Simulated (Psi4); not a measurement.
**UHF/aug-cc-pVQZ (density fitting, sweep point 3) run of CHClNSi (SMILES N#C[SiH]Cl)**

What is the vertical ionisation energy of CHClNSi at UHF/aug-cc-pVQZ (density fitting, sweep point 3)? 

The calculation is run with Psi4 1.11.

## (1) The system as given

CHClNSi has 5 atoms, charge 0, and is taken as a doublet. As SMILES, `N#C[SiH]Cl`. The shape is that of a PBE0-D4/def2-TZVP optimisation.

Bond lengths: N1–C2 1.154 Å, C2–Si3 1.834 Å, Si3–Cl4 2.035 Å, Si3–H5 1.481 Å. Angles: N1–C2–Si3 174.6°, C2–Si3–Cl4 109.0°, C2–Si3–H5 108.9°, Cl4–Si3–H5 110.9°.

## (2) The energy at UHF/aug-cc-pVQZ (density fitting, sweep point 3)

calc.dat

```
memory 1600 MB

molecule {
  0 2
  N     -1.370200     0.130500    -1.827500
  C     -0.756100     0.007500    -0.858000
  Si     0.105400    -0.310100     0.730000
  Cl     2.040100    -0.810700     0.347000
  H      0.030700     0.909000     1.567100
  symmetry c1
}

set {
  reference uhf
  puream true
  scf_type df
  maxiter 150
}

energy("scf/aug-cc-pVQZ")
```

Run with:

```console
$ psi4 -i calc.dat -o calc.out -n 1
```

calc.out:

```text
[...]
  Running in c1 symmetry.
[...]
  Nuclear repulsion =  165.292693087771681
[...]
  Multiplicity = 2
[...]
  Nalpha       = 23
  Nbeta        = 22
[...]
    Number of basis functions: 374
[...]
   @DF-UHF iter   1:  -841.28426779151107   -8.90496e-01   1.16926e-03 ADIIS/DIIS
[...]
   @DF-UHF iter  17:  -841.42529261900029   -1.63101e-07   2.40400e-07 DIIS
[...]
   @S^2 Observed:                8.027265739E-01
[...]
    Orbital Energies [Eh]
    ---------------------
    Alpha Occupied:
       1A   -104.861625     2A    -68.876063     3A    -15.606120
       4A    -11.267146     5A    -10.588782     6A     -8.056610
       7A     -8.054464     8A     -8.054028     9A     -6.220811
      10A     -4.332611    11A     -4.324154    12A     -4.323094
      13A     -1.247454    14A     -1.134737    15A     -0.816904
      16A     -0.646150    17A     -0.578112    18A     -0.574418
      19A     -0.536120    20A     -0.509686    21A     -0.499829
      22A     -0.491592    23A     -0.381249
    Alpha Virtual:
      24A      0.025036    25A      0.031520    26A      0.037109
[...]
  @DF-UHF Final Energy:  -841.42529261900029
   => Energetics <=
    Nuclear Repulsion Energy =            165.2926930877716813
    One-Electron Energy =               -1490.0735693587200785
    Two-Electron Energy =                 483.3555836519479953
    Total Energy =                       -841.4252926190002881
  UHF NO Occupations:
  HONO-2 :   21  A 1.9938458
  HONO-1 :   22  A 1.9819659
[...]
 Multipole Moments:
 ------------------------------------------------------------------------------------
     Multipole            Electronic (a.u.)      Nuclear  (a.u.)        Total (a.u.)
 ------------------------------------------------------------------------------------
 L = 1.  Multiply by 2.5417464519 to convert [e a0] to [Debye]
 Dipole X            :          2.1695104           -1.8534757            0.3160348
 Dipole Y            :         -1.6598046            1.6027199           -0.0570847
 Dipole Z            :          0.0214647            1.1734723            1.1949370
 Magnitude           :                                                    1.2373403
[...]
```

It took 16 s on 1 thread of Intel Xeon 6975P-C (Granite Rapids), shared host; peak memory 1.2 GiB.

## (3) The singlet cation, same level

input.dat

```
memory 1600 MB

molecule system {
  1 1
  N     -1.370200     0.130500    -1.827500
  C     -0.756100     0.007500    -0.858000
  Si     0.105400    -0.310100     0.730000
  Cl     2.040100    -0.810700     0.347000
  H      0.030700     0.909000     1.567100
  symmetry c1
}

set {
  basis aug-cc-pVQZ
  puream true
  scf_type df
}

energy("hf")
```

Run with:

```console
$ psi4 -i input.dat -o output.dat -n 1
```

output.dat:

```text
[...]
  Running in c1 symmetry.
[...]
  Nuclear repulsion =  165.292693087771681
[...]
  Multiplicity = 1
[...]
  Nalpha       = 22
  Nbeta        = 22
[...]
    Number of basis functions: 374
[...]
   @DF-RHF iter   1:  -840.96092921982529   -5.67157e-01   1.15519e-03 DIIS/ADIIS
[...]
   @DF-RHF iter  10:  -841.08008034012448   -2.12792e-07   1.93966e-07 DIIS
[...]
    Orbital Energies [Eh]
    ---------------------
    Doubly Occupied:
       1A   -105.102349     2A    -69.183944     3A    -15.823587
       4A    -11.479062     5A    -10.826046     6A     -8.292476
       7A     -8.291203     8A     -8.290870     9A     -6.520216
      10A     -4.627562    11A     -4.624709    12A     -4.624087
      13A     -1.442526    14A     -1.355106    15A     -1.036808
      16A     -0.865248    17A     -0.796561    18A     -0.775336
      19A     -0.732207    20A     -0.713442    21A     -0.694057
      22A     -0.689466
[...]
  @DF-RHF Final Energy:  -841.08008034012448
   => Energetics <=
    Nuclear Repulsion Energy =            165.2926930877716813
    One-Electron Energy =               -1479.1719595128213314
    Two-Electron Energy =                 472.7991860849250543
    Total Energy =                       -841.0800803401244821
[...]
 Multipole Moments:
 ------------------------------------------------------------------------------------
     Multipole            Electronic (a.u.)      Nuclear  (a.u.)        Total (a.u.)
 ------------------------------------------------------------------------------------
 L = 1.  Multiply by 2.5417464519 to convert [e a0] to [Debye]
 Dipole X            :          1.4424885           -1.8534757           -0.4109871
 Dipole Y            :         -1.8325272            1.6027199           -0.2298073
 Dipole Z            :          0.9020775            1.1734723            2.0755499
 Magnitude           :                                                    2.1282925
[...]
```

Wall time 9 s (1 thread of Intel Xeon 6975P-C (Granite Rapids), shared host); peak memory 1.2 GiB.

## (4) What came out

At UHF/aug-cc-pVQZ (density fitting, sweep point 3):

| quantity | value |
| --- | --- |
| doublet CHClNSi: total energy | -841.42529 Eh |
| doublet CHClNSi: dipole moment | 3.15 D |
| doublet CHClNSi: HOMO energy (highest over α and β) | -10.37 eV |
| doublet CHClNSi: LUMO energy (lowest over α and β) | -0.03 eV |
| doublet CHClNSi: ⟨S²⟩ | 0.803 |
| singlet cation: total energy | -841.08008 Eh |
| singlet cation: HOMO energy | -18.76 eV |
| singlet cation: LUMO energy | -8.33 eV |
| singlet cation: HOMO–LUMO gap | 10.44 eV |
| vertical ionisation energy (to the singlet cation) | 9.394 eV |

The vertical ionisation energy comes to 9.39 eV (217 kcal/mol). Only the singlet of the ionised species was computed; a triplet could lie lower.
